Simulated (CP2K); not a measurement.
# A workflow on BeH2 (beryllium dihydride)

Aim: a series of 8 runs (RPA@PBE/ccGRB-T) of BeH2. The setting varied is the cutoff. 

The calculation is run with CP2K 2026.2.

8 further runs of the same task are left out: 8 set aside as unsound or not needed.

**1. The structure to begin with**

The species is BeH2 (3 atoms), meant as a singlet with charge 0. SMILES: `[BeH2]`. The shape comes from GFN2-xTB, which is rough for such elements, and wasn't checked as a minimum.

Bond lengths: Be1–H2 1.279 Å, Be1–H3 1.280 Å. Angles: H2–Be1–H3 179.9°.

**2. A single-point energy at RPA@PBE/ccGRB-T (density fitting, core potential, minimax 1, quadrature points 10) (run 1)**

qs.inp

```
&GLOBAL
   PROJECT_NAME qs
   RUN_TYPE ENERGY
   PRINT_LEVEL MEDIUM
&END GLOBAL

&FORCE_EVAL
   METHOD Quickstep
   &DFT
      BASIS_SET_FILE_NAME BASIS_ccGRB_UZH
      POTENTIAL_FILE_NAME POTENTIAL_UZH
      AUTO_BASIS RI_AUX MEDIUM
      SORT_BASIS EXP
      &QS
         METHOD GPW
         EPS_DEFAULT 1.0E-10
      &END QS
      &MGRID
         CUTOFF 350
         REL_CUTOFF 50
         NGRIDS 4
      &END MGRID
      &POISSON
         PERIODIC NONE
         POISSON_SOLVER MULTIPOLE
      &END POISSON
      &SCF
         SCF_GUESS ATOMIC
         EPS_SCF 1.0E-06
         MAX_SCF 100
         ADDED_MOS 5
         &DIAGONALIZATION
            ALGORITHM STANDARD
         &END DIAGONALIZATION
         &MIXING
            METHOD DIRECT_P_MIXING
            ALPHA 0.4
         &END MIXING
      &END SCF
      &XC
         &XC_FUNCTIONAL PBE
         &END XC_FUNCTIONAL
         &WF_CORRELATION
            &RI_RPA
               QUADRATURE_POINTS 10
               MINIMAX_QUADRATURE T
               &HF
                  FRACTION 1
                  &SCREENING
                     EPS_SCHWARZ 1.0E-09
                  &END SCREENING
                  &MEMORY
                     MAX_MEMORY 1750
                  &END MEMORY
               &END HF
            &END RI_RPA
            MEMORY 1500
            &INTEGRALS
               ERI_METHOD OS
            &END INTEGRALS
            &LOW_SCALING
            &END LOW_SCALING
         &END WF_CORRELATION
      &END XC
      &PRINT
         &MOMENTS
            PERIODIC F
            REFERENCE COM
            MAX_MOMENT 1
         &END MOMENTS
         &MO ON
            ENERGIES T
            OCCUPATION_NUMBERS T
            NDIGITS 6
            &EACH
               QS_SCF 0
            &END EACH
            ADD_LAST NUMERIC
         &END MO
         &HIRSHFELD OFF
         &END HIRSHFELD
      &END PRINT
   &END DFT
   &SUBSYS
      &CELL
         ABC 8.4 8.9 8
         PERIODIC NONE
      &END CELL
      &COORD
         Be     0.000610    -0.000320     0.000290
         H      0.710620     0.942160     0.493580
         H     -0.711220    -0.941840    -0.493870
      &END COORD
      &TOPOLOGY
         &CENTER_COORDINATES
         &END CENTER_COORDINATES
      &END TOPOLOGY
      &KIND Be
         BASIS_SET ccGRB-T-q4
         POTENTIAL GTH-PBE-q4
      &END KIND
      &KIND H
         BASIS_SET ccGRB-T-q1
         POTENTIAL GTH-PBE-q1
      &END KIND
   &END SUBSYS
&END FORCE_EVAL
```

Started as:

```console
$ OMP_NUM_THREADS=2 cp2k.psmp -i qs.inp -o qs.out
```

Standard output:

```text
CP2K| version string:                                       CP2K version 2026.2
[...]
 GLOBAL| Method name                                                        CP2K
[...]
 GLOBAL| Run type                                                         ENERGY
[...]
 DFT| Spin restricted Kohn-Sham (RKS) calculation                            RKS
 DFT| Multiplicity                                                             1
[...]
 DFT| Charge                                                                   0
[...]
 FUNCTIONAL| PBE:
 QS| Method:                                                                 GPW
[...]
 QS| Density cutoff [a.u.]:                                                175.0
[...]
 QS| Relative density cutoff [a.u.]:                                        25.0
[...]
                             - Atoms:                                          3
[...]
                             - Spherical basis functions:                     58
[...]
 Number of electrons:                                                          6
[...]
     1 P_Mix/Diag. 0.40E+00    0.2     1.71796405       -15.6463044449 -1.56E+01
[...]
    12 DIIS/Diag.  0.63E-06    0.2     0.00000066       -15.7686238956 -7.72E-11
  *** SCF run converged in    12 steps ***
[...]
  Overlap energy of the core charge distribution:               0.00000000081241
  Self energy of the core charge distribution:                -16.70034970249777
  Core Hamiltonian energy:                                      1.38131370476064
  Hartree energy:                                               3.03259761587574
  Exchange-correlation energy:                                 -3.48218551457014
  Total energy:                                               -15.76862389561911
[...]
 ENERGY| Total FORCE_EVAL ( QS ) energy [hartree]            -15.844314161430779
[...]
```

Wall time 5.7 s (2 threads of AMD EPYC 9R45 (Zen 5), shared host); peak memory 0.72 GiB.

**3. The doublet cation: a single-point energy at RPA@PBE/ccGRB-T (density fitting, core potential, minimax 1, quadrature points 10) (run 2)**

run.inp

```
&GLOBAL
  PROJECT run
  RUN_TYPE ENERGY
  PRINT_LEVEL MEDIUM
&END

&FORCE_EVAL
  METHOD QUICKSTEP
  &DFT
    BASIS_SET_FILE_NAME BASIS_ccGRB_UZH
    POTENTIAL_FILE_NAME POTENTIAL_UZH
    AUTO_BASIS RI_AUX MEDIUM
    SORT_BASIS EXP
    CHARGE 1
    MULTIPLICITY 2
    SPIN_POLARIZED T
    &QS
      METHOD GPW
      EPS_DEFAULT 1.0E-10
    &END
    # real-space grids
    &MGRID
      CUTOFF 350
      REL_CUTOFF 50
      NGRIDS 4
    &END
    # isolated system
    &POISSON
      PERIODIC NONE
      POISSON_SOLVER MULTIPOLE
    &END
    &SCF
      SCF_GUESS ATOMIC
      EPS_SCF 1.0E-06
      MAX_SCF 40
      &OT
        MINIMIZER DIIS
        PRECONDITIONER FULL_SINGLE_INVERSE
      &END
      &OUTER_SCF
        EPS_SCF 1.0E-06
        MAX_SCF 10
      &END
    &END
    &XC
      &XC_FUNCTIONAL PBE
      &END
      &WF_CORRELATION
        &RI_RPA
          QUADRATURE_POINTS 10
          MINIMAX_QUADRATURE T
          &HF
            FRACTION 1
            &SCREENING
              EPS_SCHWARZ 1.0E-09
            &END
            &MEMORY
              MAX_MEMORY 1750
            &END
          &END
        &END
        MEMORY 1500
        &INTEGRALS
          ERI_METHOD OS
        &END
        &LOW_SCALING
        &END
      &END
    &END
    # extra output
    &PRINT
      &MOMENTS
        PERIODIC F
        REFERENCE COM
        MAX_MOMENT 1
      &END
      &MO_CUBES
        NLUMO 3
        NHOMO -1
        WRITE_CUBE F
      &END
      &HIRSHFELD OFF
      &END
    &END
  &END
  # atoms, cell and kinds
  &SUBSYS
    &CELL
      ABC 8.4 8.9 8
      PERIODIC NONE
    &END
    &COORD
      Be     0.000610    -0.000320     0.000290
      H      0.710620     0.942160     0.493580
      H     -0.711220    -0.941840    -0.493870
    &END
    &TOPOLOGY
      &CENTER_COORDINATES
      &END
    &END
    &KIND Be
      BASIS_SET ccGRB-T-q4
      POTENTIAL GTH-PBE-q4
    &END
    &KIND H
      BASIS_SET ccGRB-T-q1
      POTENTIAL GTH-PBE-q1
    &END
  &END
&END
```

Started as:

```console
$ OMP_NUM_THREADS=2 cp2k.psmp run.inp > run.out
```

Standard output:

```text
CP2K| version string:                                       CP2K version 2026.2
[...]
 GLOBAL| Method name                                                        CP2K
[...]
 GLOBAL| Run type                                                         ENERGY
[...]
 DFT| Spin unrestricted (spin-polarized) Kohn-Sham calculation               UKS
 DFT| Multiplicity                                                             2
[...]
 DFT| Charge                                                                   1
[...]
 FUNCTIONAL| PBE:
 QS| Method:                                                                 GPW
[...]
 QS| Density cutoff [a.u.]:                                                175.0
[...]
 QS| Relative density cutoff [a.u.]:                                        25.0
[...]
                             - Atoms:                                          3
[...]
                             - Spherical basis functions:                     58
[...]
 Number of electrons:                                                          3
[...]
     1 OT DIIS     0.80E-01    0.4     0.39381392       -13.1837153131 -1.32E+01
[...]
    22 OT DIIS     0.80E-01    0.4     0.00000091       -15.3358573055 -6.73E-11
  *** SCF run converged in    22 steps ***
[...]
  Overlap energy of the core charge distribution:               0.00000000081241
  Self energy of the core charge distribution:                -16.70034970249777
  Core Hamiltonian energy:                                      1.12172027929126
  Hartree energy:                                               3.42853114767666
  Exchange-correlation energy:                                 -3.18575903075610
  Total energy:                                               -15.33585730547353
[...]
 HOMO - LUMO gap [eV] :    0.814273
[...]
 ENERGY| Total FORCE_EVAL ( QS ) energy [hartree]            -15.408054985104116
[...]
```

Wall time 30 s (2 threads of AMD EPYC 9R45 (Zen 5), shared host); peak memory 0.83 GiB.

Runs 3 to 4 aren't shown in full; the table further down has their settings and results.

**4. A single-point energy at RPA@PBE/ccGRB-T (density fitting, core potential, minimax 1, quadrature points 10) (run 5)**

gas.inp

```
&GLOBAL
   PROJECT_NAME gas
   RUN_TYPE ENERGY
   PRINT_LEVEL MEDIUM
&END
&FORCE_EVAL
   METHOD QUICKSTEP
   &DFT
      BASIS_SET_FILE_NAME BASIS_ccGRB_UZH
      POTENTIAL_FILE_NAME POTENTIAL_UZH
      AUTO_BASIS RI_AUX MEDIUM
      SORT_BASIS EXP
      &QS
         METHOD GPW
         EPS_DEFAULT 1.0E-10
      &END
      # real-space grids
      &MGRID
         CUTOFF 600
         REL_CUTOFF 50
         NGRIDS 4
      &END
      # cluster boundary conditions
      &POISSON
         PERIODIC NONE
         POISSON_SOLVER MULTIPOLE
      &END
      &SCF
         SCF_GUESS ATOMIC
         EPS_SCF 1.0E-06
         MAX_SCF 100
         ADDED_MOS 5
         &DIAGONALIZATION
            ALGORITHM STANDARD
         &END
         &MIXING
            METHOD DIRECT_P_MIXING
            ALPHA 0.4
         &END
      &END
      &XC
         &XC_FUNCTIONAL PBE
         &END
         &WF_CORRELATION
            &RI_RPA
               QUADRATURE_POINTS 10
               MINIMAX_QUADRATURE T
               &HF
                  FRACTION 1
                  &SCREENING
                     EPS_SCHWARZ 1.0E-09
                  &END
                  &MEMORY
                     MAX_MEMORY 1750
                  &END
               &END
            &END
            MEMORY 1500
            &INTEGRALS
               ERI_METHOD OS
            &END
            &LOW_SCALING
            &END
         &END
      &END
      # extra output
      &PRINT
         &MOMENTS
            PERIODIC F
            REFERENCE COM
            MAX_MOMENT 1
         &END
         &MO ON
            ENERGIES T
            OCCUPATION_NUMBERS T
            NDIGITS 6
            &EACH
               QS_SCF 0
            &END
            ADD_LAST NUMERIC
         &END
         &HIRSHFELD OFF
         &END
      &END
   &END
   &SUBSYS
      # vacuum box
      &CELL
         ABC 8.4 8.9 8
         PERIODIC NONE
      &END
      &COORD
         Be     0.000610    -0.000320     0.000290
         H      0.710620     0.942160     0.493580
         H     -0.711220    -0.941840    -0.493870
      &END
      &TOPOLOGY
         &CENTER_COORDINATES
         &END
      &END
      &KIND Be
         BASIS_SET ccGRB-T-q4
         POTENTIAL GTH-PBE-q4
      &END
      &KIND H
         BASIS_SET ccGRB-T-q1
         POTENTIAL GTH-PBE-q1
      &END
   &END
&END
```

Started as:

```console
$ OMP_NUM_THREADS=2 cp2k.psmp gas.inp > gas.out
```

Standard output:

```text
CP2K| version string:                                       CP2K version 2026.2
[...]
 GLOBAL| Method name                                                        CP2K
[...]
 GLOBAL| Run type                                                         ENERGY
[...]
 DFT| Spin restricted Kohn-Sham (RKS) calculation                            RKS
 DFT| Multiplicity                                                             1
[...]
 DFT| Charge                                                                   0
[...]
 FUNCTIONAL| PBE:
 QS| Method:                                                                 GPW
[...]
 QS| Density cutoff [a.u.]:                                                300.0
[...]
 QS| Relative density cutoff [a.u.]:                                        25.0
[...]
                             - Atoms:                                          3
[...]
                             - Spherical basis functions:                     58
[...]
 Number of electrons:                                                          6
[...]
     1 P_Mix/Diag. 0.40E+00    0.6     1.71831707       -15.6422848767 -1.56E+01
[...]
    12 DIIS/Diag.  0.62E-06    0.7     0.00000064       -15.7653520826 -8.18E-11
  *** SCF run converged in    12 steps ***
[...]
  Overlap energy of the core charge distribution:               0.00000000081241
  Self energy of the core charge distribution:                -16.70034970249777
  Core Hamiltonian energy:                                      1.38146974843995
  Hartree energy:                                               3.03250487963165
  Exchange-correlation energy:                                 -3.47897700895865
  Total energy:                                               -15.76535208257240
[...]
 ENERGY| Total FORCE_EVAL ( QS ) energy [hartree]            -15.844363224784678
[...]
```

It took 11 s on 2 threads of AMD EPYC 9R45 (Zen 5), shared host; peak memory 1 GiB.

Runs 6 to 7 aren't shown in full; the table further down has their settings and results.

**5. The doublet cation: a single-point energy at RPA@PBE/ccGRB-T (density fitting, core potential, minimax 1, quadrature points 10) (run 8)**

molecule.inp

```
&FORCE_EVAL
  METHOD QUICKSTEP
  &DFT
    BASIS_SET_FILE_NAME BASIS_ccGRB_UZH
    POTENTIAL_FILE_NAME POTENTIAL_UZH
    AUTO_BASIS RI_AUX MEDIUM
    SORT_BASIS EXP
    CHARGE 1
    MULTIPLICITY 2
    UNRESTRICTED_KOHN_SHAM T
    &QS
      METHOD GPW
      EPS_DEFAULT 1.0E-10
    &END QS
    &MGRID
      CUTOFF 800
      REL_CUTOFF 50
      NGRIDS 4
    &END MGRID
    &POISSON
      PERIODIC NONE
      POISSON_SOLVER MULTIPOLE
    &END POISSON
    &SCF
      SCF_GUESS ATOMIC
      EPS_SCF 1.0E-06
      MAX_SCF 40
      &OT ON
        MINIMIZER DIIS
        PRECONDITIONER FULL_SINGLE_INVERSE
      &END OT
      &OUTER_SCF
        EPS_SCF 1.0E-06
        MAX_SCF 10
      &END OUTER_SCF
    &END SCF
    &XC
      &XC_FUNCTIONAL PBE
      &END XC_FUNCTIONAL
      &WF_CORRELATION
        &RI_RPA
          QUADRATURE_POINTS 10
          MINIMAX_QUADRATURE T
          &HF
            FRACTION 1
            &SCREENING
              EPS_SCHWARZ 1.0E-09
              SCREEN_ON_INITIAL_P F
            &END SCREENING
            &INTERACTION_POTENTIAL
              POTENTIAL_TYPE COULOMB
            &END INTERACTION_POTENTIAL
            &MEMORY
              MAX_MEMORY 1750
            &END MEMORY
          &END HF
        &END RI_RPA
        MEMORY 1500
        &INTEGRALS
          ERI_METHOD OS
        &END INTEGRALS
        &LOW_SCALING
        &END LOW_SCALING
      &END WF_CORRELATION
    &END XC
    &PRINT
      &MOMENTS
        PERIODIC F
        REFERENCE COM
        MAX_MOMENT 1
      &END MOMENTS
      &MO_CUBES
        NLUMO 3
        NHOMO -1
        WRITE_CUBE F
      &END MO_CUBES
      &HIRSHFELD OFF
      &END HIRSHFELD
    &END PRINT
  &END DFT
  &SUBSYS
    &CELL
      ABC [angstrom] 8.4 8.9 8
      PERIODIC NONE
    &END CELL
    &COORD
      Be     0.000610    -0.000320     0.000290
      H      0.710620     0.942160     0.493580
      H     -0.711220    -0.941840    -0.493870
    &END COORD
    &TOPOLOGY
      &CENTER_COORDINATES
      &END CENTER_COORDINATES
    &END TOPOLOGY
    &KIND Be
      BASIS_SET ccGRB-T-q4
      POTENTIAL GTH-PBE-q4
    &END KIND
    &KIND H
      BASIS_SET ccGRB-T-q1
      POTENTIAL GTH-PBE-q1
    &END KIND
  &END SUBSYS
&END FORCE_EVAL

&GLOBAL
  PROJECT_NAME molecule
  RUN_TYPE ENERGY
  PRINT_LEVEL MEDIUM
&END GLOBAL
```

Started as:

```console
$ OMP_NUM_THREADS=2 cp2k.psmp molecule.inp > molecule.out
```

Standard output:

```text
CP2K| version string:                                       CP2K version 2026.2
[...]
 GLOBAL| Method name                                                        CP2K
[...]
 GLOBAL| Run type                                                         ENERGY
[...]
 DFT| Spin unrestricted (spin-polarized) Kohn-Sham calculation               UKS
 DFT| Multiplicity                                                             2
[...]
 DFT| Charge                                                                   1
[...]
 FUNCTIONAL| PBE:
 QS| Method:                                                                 GPW
[...]
 QS| Density cutoff [a.u.]:                                                400.0
[...]
 QS| Relative density cutoff [a.u.]:                                        25.0
[...]
                             - Atoms:                                          3
[...]
                             - Spherical basis functions:                     58
[...]
 Number of electrons:                                                          3
[...]
     1 OT DIIS     0.80E-01    1.9     0.39369645       -13.1812290308 -1.32E+01
[...]
    22 OT DIIS     0.80E-01    2.0     0.00000091       -15.3330114980 -8.00E-11
  *** SCF run converged in    22 steps ***
[...]
  Overlap energy of the core charge distribution:               0.00000000081241
  Self energy of the core charge distribution:                -16.70034970249777
  Core Hamiltonian energy:                                      1.12199127014566
  Hartree energy:                                               3.42826149232714
  Exchange-correlation energy:                                 -3.18291455878583
  Total energy:                                               -15.33301149799838
[...]
 HOMO - LUMO gap [eV] :    0.800414
[...]
 ENERGY| Total FORCE_EVAL ( QS ) energy [hartree]            -15.408283160705064
[...]
```

It took 2.2 min on 2 threads of AMD EPYC 9R45 (Zen 5), shared host; peak memory 1.8 GiB.

**6. Overview of the runs**

| run | cutoff | iteration cap | partner | energy (Eh) | HOMO energy (eV) | LUMO energy (eV) | correlation energy (mEh) | wall time |
| --- | --- | --- | --- | --- | --- | --- | --- | --- |
| 1 | 350 | 100 | base | -15.844314 | -7.53 | -1.54 | -160.2 | 5.7 s |
| 2 | 350 | 40 | cation | -15.408055 | -16.88 | -16.07 | -150.9 | 30 s |
| 3 | 450 | 100 | base | -15.844356 | -7.52 | -1.52 | -160.1 | 8.1 s |
| 4 | 450 | 40 | cation | -15.408217 | -16.86 | -16.05 | -151.1 | 53 s |
| 5 | 600 | 100 | base | -15.844363 | -7.52 | -1.51 | -160.1 | 11 s |
| 6 | 600 | 40 | cation | -15.408281 | -16.85 | -16.05 | -151.2 | 79 s |
| 7 | 800 | 100 | base | -15.844364 | -7.51 | -1.51 | -160.1 | 17 s |
| 8 | 800 | 40 | cation | -15.408283 | -16.85 | -16.05 | -151.2 | 2.2 min |

Convergence of the total energy of singlet BeH2 with the cutoff, against the last point:

| cutoff | from the last (mEh) | wall time |
| --- | --- | --- |
| 350 Ry | +0.050 | 5.7 s |
| 450 Ry | +0.008 | 8.1 s |
| 600 Ry | +0.001 | 11 s |
| 800 Ry | +0.000 | 17 s |

Convergence of the HOMO energy (PBE Kohn–Sham orbitals) of singlet BeH2 with the cutoff, against the last point:

| cutoff | from the last (eV) | wall time |
| --- | --- | --- |
| 350 Ry | -0.0103 | 5.7 s |
| 450 Ry | -0.0025 | 8.1 s |
| 600 Ry | -0.0002 | 11 s |
| 800 Ry | +0.0000 | 17 s |

**7. Results**

| quantity | value |
| --- | --- |
| doublet cation, run 8: total energy | -15.40828 Eh |
| doublet cation, run 8: HOMO energy (PBE Kohn–Sham orbitals) (highest over α and β) | -16.85 eV |
| doublet cation, run 8: LUMO energy (PBE Kohn–Sham orbitals) (lowest over α and β) | -16.05 eV |
| doublet cation, run 8: RPA correlation energy | -151.2 mEh |
| doublet cation, run 8: ⟨S²⟩ of the reference determinant | 0.756 |

In words: For the total energy of singlet BeH2 to stay within 0.01 mEh of the last point, 450 Ry is the first point of the series from which all later ones do (8.1 s against 17 s). For the HOMO energy (PBE Kohn–Sham orbitals) of singlet BeH2 to stay within 0.01 eV of the last point, 450 Ry is the first point of the series from which all later ones do (8.1 s against 17 s). For the HOMO energy (PBE Kohn–Sham orbitals) of singlet BeH2 to stay within 0.001 eV of the last point, 600 Ry is the first point of the series from which all later ones do (11 s against 17 s). All runs together took 5.6 min, the longest 2.2 min.
